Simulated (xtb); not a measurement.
# GFN2-xTB run of C3H5B− (SMILES B[C-]1[CH]C1)

Wanted: a geometry optimisation of C3H5B−. 

The calculation is run with xtb 6.7.1.

## Step 1: The molecule

The species is C3H5B− (9 atoms), meant as a doublet with charge -1. As SMILES, `B[C-]1[CH]C1`. All atoms were displaced at random from a relaxed shape. The run starts from this shape.

Bond lengths: B1–C2 1.423 Å, C2–C3 1.330 Å, C2–C4 1.545 Å, C3–C4 1.552 Å, B1–H5 1.280 Å, B1–H6 1.259 Å, C3–H7 1.093 Å, C4–H8 1.067 Å, C4–H9 0.962 Å. Some angles: B1–C2–C3 155.2°, B1–C2–C4 138.5°, C3–C2–C4 64.8°, C2–C3–C4 64.3°, C2–C4–C3 50.9°, C2–B1–H5 123.6°, C2–B1–H6 122.1°, C2–C3–H7 143.5°, C4–C3–H7 134.4°, C2–C4–H8 122.0°.

## Step 2: A geometry optimisation at GFN2-xTB

Input file xtb.inp:

```
$opt
   engine=rf
$end
```

Input file struc.tmol:

```
$coord
     -1.846300218282      2.279463240569      0.634097601118  b
     -0.098284655742      0.471165414653     -0.318947975314  c
      2.072878380624     -0.289713912166     -1.331765589069  c
      0.467593832277     -2.379562033390     -0.045693577693  c
     -1.709824197561      4.648045965175      0.163952638573  h
     -3.654654735981      1.665529017200      2.052544927524  h
      4.094091649002      0.123210143326     -1.431618717494  h
     -0.532600410965     -3.774236605148     -1.102352837539  h
      1.214470288513     -3.025848368012      1.480354754248  h
$end
```

The run is started by

```bash
$ xtb struc.tmol --chrg -1 -u 1 --gfn 2 --input xtb.inp -o normal | tee xtb.out
```

The program printed:

```text
* xtb version 6.7.1
   ID    Z sym.   atoms
    1    5 b      1
    2    6 c      2-4
    3    1 h      5-9

           -------------------------------------------------
          |                Calculation Setup                |
           -------------------------------------------------

          program call               : xtb struc.tmol --chrg -1 -u 1 --gfn 2 --input xtb.inp -o normal
          coordinate file            : struc.tmol
          omp threads                :                     1

           -------------------------------------------------
          |                 G F N 2 - x T B                 |
           -------------------------------------------------

      * Hamiltonian:
        H0-scaling (s, p, d)           1.850000    2.230000    2.230000
        zeta-weighting                 0.500000
      * Dispersion:
        s8                             2.700000
        a1                             0.520000
        a2                             5.000000
        s9                             5.000000
      * Repulsion:
        kExp                           1.500000    1.000000
        rExp                           1.000000
      * Coulomb:
        alpha                          2.000000
        third order                    shell-resolved
        anisotropic                    true
        a3                             3.000000
        a5                             4.000000
        cn-shift                       1.200000
        cn-exp                         4.000000
        max-rad                        5.000000

          ...................................................
          :                      SETUP                      :
          :.................................................:
          :  # basis functions                  21          :
          :  # atomic orbitals                  21          :
          :  # shells                           13          :
          :  # electrons                        21          :
          :  max. iterations                   250          :
          :  Hamiltonian                  GFN2-xTB          :
          :  restarted?                      false          :
          :  GBSA solvation                  false          :
          :  PC potential                    false          :
          :  electronic temp.          300.0000000     K    :
          :  accuracy                    1.0000000          :
          :  -> integral cutoff          0.2500000E+02      :
          :  -> integral neglect         0.1000000E-07      :
          :  -> SCF convergence          0.1000000E-05 Eh   :
          :  -> wf. convergence          0.1000000E-03 e    :
          :  Broyden damping             0.4000000          :
          :  net charge                         -1          :
          :  unpaired electrons                  1          :
          ...................................................

 iter      E             dE          RMSdq      gap      omega  full diag
   1    -10.1867888 -0.101868E+02  0.780E+00    4.50       0.0  T
   2    -10.2039269 -0.171381E-01  0.689E+00    4.03       1.0  T
   3    -10.3654234 -0.161497E+00  0.384E+00    4.21       1.0  T
[... 8 lines of this table left out ...]
  12    -10.4246244  0.184363E-08  0.465E-04    3.91      71.7  T

   *** convergence criteria satisfied after 12 iterations ***

         #    Occupation            Energy/Eh            Energy/eV
      -------------------------------------------------------------
         1        2.0000           -0.3921065             -10.6698
       ...           ...                  ...                  ...
         5        2.0000           -0.2625541              -7.1445
         6        2.0000           -0.2203544              -5.9961
         7        2.0000           -0.2063263              -5.6144
[... 8 lines of this table left out ...]
        16                          0.4344842              11.8229
       ...                                ...                  ...
        21                          1.1119545              30.2578
      -------------------------------------------------------------
                  HL-Gap            0.1438413 Eh            3.9141 eV
             Fermi-level           -0.0221826 Eh           -0.6036 eV

 SCC (total)                   0 d,  0 h,  0 min,  0.013 sec
 SCC setup                      ...        0 min,  0.001 sec (  5.934%)
 Dispersion                     ...        0 min,  0.000 sec (  0.428%)
 classical contributions        ...        0 min,  0.000 sec (  0.170%)
 integral evaluation            ...        0 min,  0.001 sec ( 11.007%)
 iterations                     ...        0 min,  0.006 sec ( 49.746%)
 molecular gradient             ...        0 min,  0.004 sec ( 29.715%)
 printout                       ...        0 min,  0.000 sec (  2.869%)

[... 3 lines left out ...]
         :: total energy             -10.225713302353 Eh    ::
[... 39 lines left out ...]
          :   energy convergence         0.5000000E-05 Eh   :
          :   grad. convergence          0.1000000E-02 Eh/α :
[... 26 lines left out ...]
 * total energy  :   -10.2257133 Eh     change       -0.2530301E-08 Eh
[... 16 lines left out ...]
 * total energy  :   -10.2471022 Eh     change       -0.2138886E-01 Eh
[... 16 lines left out ...]
 * total energy  :   -10.2504201 Eh     change       -0.3317933E-02 Eh
[... 16 lines left out ...]
 * total energy  :   -10.2506954 Eh     change       -0.2752976E-03 Eh
[... 16 lines left out ...]
 * total energy  :   -10.2507039 Eh     change       -0.8474957E-05 Eh
[... 16 lines left out ...]
 * total energy  :   -10.2508490 Eh     change       -0.1450833E-03 Eh
[... 17 lines left out ...]
 * total energy  :   -10.2508632 Eh     change       -0.1421675E-04 Eh
[... 17 lines left out ...]
 * total energy  :   -10.2508737 Eh     change       -0.1056744E-04 Eh
[... 17 lines left out ...]
 * total energy  :   -10.2508772 Eh     change       -0.3421625E-05 Eh
[... 4 lines left out ...]
   *** GEOMETRY OPTIMIZATION CONVERGED AFTER 9 ITERATIONS ***
[... 2 lines left out ...]
 total energy gain   :        -0.0251639 Eh      -15.7906 kcal/mol
[... 15 lines left out ...]
 final structure:
[... 35 lines left out ...]
          |                Final Singlepoint                |
[... 18 lines left out ...]
          :  -> SCF convergence          0.1000000E-05 Eh   :
          :  -> wf. convergence          0.1000000E-03 e    :
[... 10 lines left out ...]
   *** convergence criteria satisfied after 3 iterations ***
[... 16 lines left out ...]
 SCC (total)                   0 d,  0 h,  0 min,  0.003 sec
 SCC setup                      ...        0 min,  0.000 sec (  2.182%)
 Dispersion                     ...        0 min,  0.000 sec (  0.970%)
 classical contributions        ...        0 min,  0.000 sec (  0.326%)
 integral evaluation            ...        0 min,  0.001 sec ( 19.305%)
 iterations                     ...        0 min,  0.001 sec ( 28.750%)
 molecular gradient             ...        0 min,  0.002 sec ( 44.311%)
 printout                       ...        0 min,  0.000 sec (  3.815%)

         :::::::::::::::::::::::::::::::::::::::::::::::::::::
         ::                     SUMMARY                     ::
         :::::::::::::::::::::::::::::::::::::::::::::::::::::
         :: total energy             -10.250877164504 Eh    ::
         :: gradient norm              0.000465304593 Eh/a0 ::
         :: HOMO-LUMO gap              3.773625661187 eV    ::
         ::.................................................::
         :: SCC energy               -10.411784815614 Eh    ::
         :: -> isotropic ES            0.146413295302 Eh    ::
         :: -> anisotropic ES          0.017459450184 Eh    ::
         :: -> anisotropic XC          0.005025429261 Eh    ::
         :: -> dispersion             -0.005588378420 Eh    ::
         :: repulsion energy           0.160907651110 Eh    ::
         :: add. restraining           0.000000000000 Eh    ::
         :: total charge              -1.000000000000 e     ::
         :::::::::::::::::::::::::::::::::::::::::::::::::::::

           -------------------------------------------------
          |                Property Printout                |
           -------------------------------------------------

    * Orbital Energies and Occupations

         #    Occupation            Energy/Eh            Energy/eV
      -------------------------------------------------------------
         1        2.0000           -0.3894926             -10.5986
         2        2.0000           -0.3354159              -9.1271
         3        2.0000           -0.3017416              -8.2108
[... 17 lines of this table left out ...]
        21                          0.9589099              26.0933
      -------------------------------------------------------------
                  HL-Gap            0.1386782 Eh            3.7736 eV
             Fermi-level           -0.0280981 Eh           -0.7646 eV

     #   Z          covCN         q      C6AA      α(0)
     1   5 b        2.753     0.137    19.268     7.346
     2   6 c        2.863    -0.150    31.853     9.251
     3   6 c        2.883    -0.173    32.509     9.347
[... 5 lines of this table left out ...]
     9   1 h        0.923    -0.097     5.469     3.657

 Mol. C6AA /au·bohr⁶  :       1221.429075
 Mol. C8AA /au·bohr⁸  :      26986.083613
 Mol. α(0) /au        :         55.405630

Wiberg/Mayer (AO) data.
largest (>0.10) Wiberg bond orders for each atom

 ---------------------------------------------------------------------------
     #   Z sym  total        # sym  WBO       # sym  WBO       # sym  WBO
 ---------------------------------------------------------------------------
     1   5 b    3.483 --     2 c    1.432     6 h    0.919     5 h    0.918
                             3 c    0.176
     2   6 c    3.858 --     3 c    1.449     1 b    1.432     4 c    0.946
     3   6 c    3.600 --     2 c    1.449     4 c    0.980     7 h    0.958
                             1 b    0.176
     4   6 c    3.889 --     3 c    0.980     8 h    0.965     9 h    0.960
                             2 c    0.946
     5   1 h    0.939 --     1 b    0.918
     6   1 h    0.939 --     1 b    0.919
     7   1 h    0.992 --     3 c    0.958
     8   1 h    0.993 --     4 c    0.965
     9   1 h    0.991 --     4 c    0.960
 ---------------------------------------------------------------------------

Topologies differ in total number of bonds
Writing topology from bond orders to xtbtopo.mol

molecular dipole:
                 x           y           z       tot (Debye)
 q only:        0.275      -0.519      -0.086
   full:        0.394      -0.711       0.149       2.100
molecular quadrupole (traceless):
                xx          xy          yy          xz          yz          zz
 q only:       -1.221       4.986      -3.666       3.718      -1.115       4.887
  q+dip:        0.323       4.299      -3.123       3.147      -1.099       2.800
   full:       -0.251       4.798      -3.387       4.249      -1.169       3.639

           -------------------------------------------------
          |                Geometry Summary                 |
           -------------------------------------------------

      molecular mass/u    :       51.8829395
   center of mass at/Å    :        0.0961715      -0.0129617      -0.1210960
  moments of inertia/u·Å² :        0.2299983E+02   0.7461905E+02   0.9368707E+02
rotational constants/cm⁻¹ :        0.7329460E+00   0.2259159E+00   0.1799355E+00

 * 7 selected distances

     #   Z          #   Z                                           value/Å
     1   5 b        2   6 c                                       1.4613714 (max)
     2   6 c        3   6 c                                       1.3834272
     1   5 b        5   1 h                                       1.2064509
     1   5 b        6   1 h                                       1.2067034
     3   6 c        7   1 h                                       1.0812295 (min)
     4   6 c        8   1 h                                       1.0993850
     4   6 c        9   1 h                                       1.1044368

 * 4 distinct bonds (by element types)

   Z      Z             #   av. dist./Å        max./Å        min./Å
   1 H    5 B           2     1.2065771     1.2067034     1.2064509
   1 H    6 C           3     1.0950171     1.1044368     1.0812295
   5 B    6 C           1     1.4613714     1.4613714     1.4613714
   6 C    6 C           1     1.3834272     1.3834272     1.3834272

optimized geometry written to: xtbopt.tmol

           -------------------------------------------------
          | TOTAL ENERGY              -10.250877164504 Eh   |
          | GRADIENT NORM               0.000465304593 Eh/α |
          | HOMO-LUMO GAP               3.773625661187 eV   |
           -------------------------------------------------

------------------------------------------------------------------------
------------------------------------------------------------------------
 total:
 * wall-time:     0 d,  0 h,  0 min,  0.107 sec
 *  cpu-time:     0 d,  0 h,  0 min,  0.105 sec
 * ratio c/w:     0.985 speedup
 SCF:
 * wall-time:     0 d,  0 h,  0 min,  0.013 sec
 *  cpu-time:     0 d,  0 h,  0 min,  0.012 sec
 * ratio c/w:     0.951 speedup
 ANC optimizer:
 * wall-time:     0 d,  0 h,  0 min,  0.064 sec
 *  cpu-time:     0 d,  0 h,  0 min,  0.063 sec
 * ratio c/w:     0.989 speedup
```

Standard error:

```text
normal termination of xtb
```

Wall time 0.14 s (1 thread of Intel Xeon at 2.70GHz, shared host).

The path in brief:

| step | energy from the first frame kept (eV) |
| --- | --- |
| 0 | 0.0000 |
| 1 | -0.5820 |
| 2 | -0.6723 |
| 3 | -0.6798 |
| 4 | -0.6800 |
| 5 | -0.6840 |
| 6 | -0.6844 |
| 7 | -0.6847 |
| 8 | -0.6847 |

After the run. Bond lengths: B1–C2 1.461 Å, C2–C3 1.383 Å, C2–C4 1.510 Å, C3–C4 1.489 Å, B1–H5 1.206 Å, B1–H6 1.207 Å, C3–H7 1.081 Å, C4–H8 1.099 Å, C4–H9 1.104 Å. Some angles: B1–C2–C3 154.0°, B1–C2–C4 144.0°, C3–C2–C4 61.8°, C2–C3–C4 63.3°, C2–C4–C3 54.9°, C2–B1–H5 121.6°, C2–B1–H6 122.1°, C2–C3–H7 136.5°, C4–C3–H7 131.0°, C2–C4–H8 121.4°.

## Step 3: What came out

At GFN2-xTB:

| quantity | value |
| --- | --- |
| total energy at the end | -10.25088 Eh |
| HOMO energy (partly filled) | -1.06 eV |
| LUMO energy | 2.72 eV |
| dispersion energy | -14.67 kJ/mol |
| mean polarisability (D4 model) | 55.4 bohr³ |

In words: At the final geometry: Bond lengths: B1–C2 1.461 Å, C2–C3 1.383 Å, C2–C4 1.510 Å, C3–C4 1.489 Å, B1–H5 1.206 Å, B1–H6 1.207 Å, C3–H7 1.081 Å, C4–H8 1.099 Å, C4–H9 1.104 Å. Some angles: B1–C2–C3 154.0°, B1–C2–C4 144.0°, C3–C2–C4 61.8°, C2–C3–C4 63.3°, C2–C4–C3 54.9°, C2–B1–H5 121.6°, C2–B1–H6 122.1°, C2–C3–H7 136.5°, C4–C3–H7 131.0°, C2–C4–H8 121.4°. The optimisation took 9 steps and changed the energy by -0.685 eV.
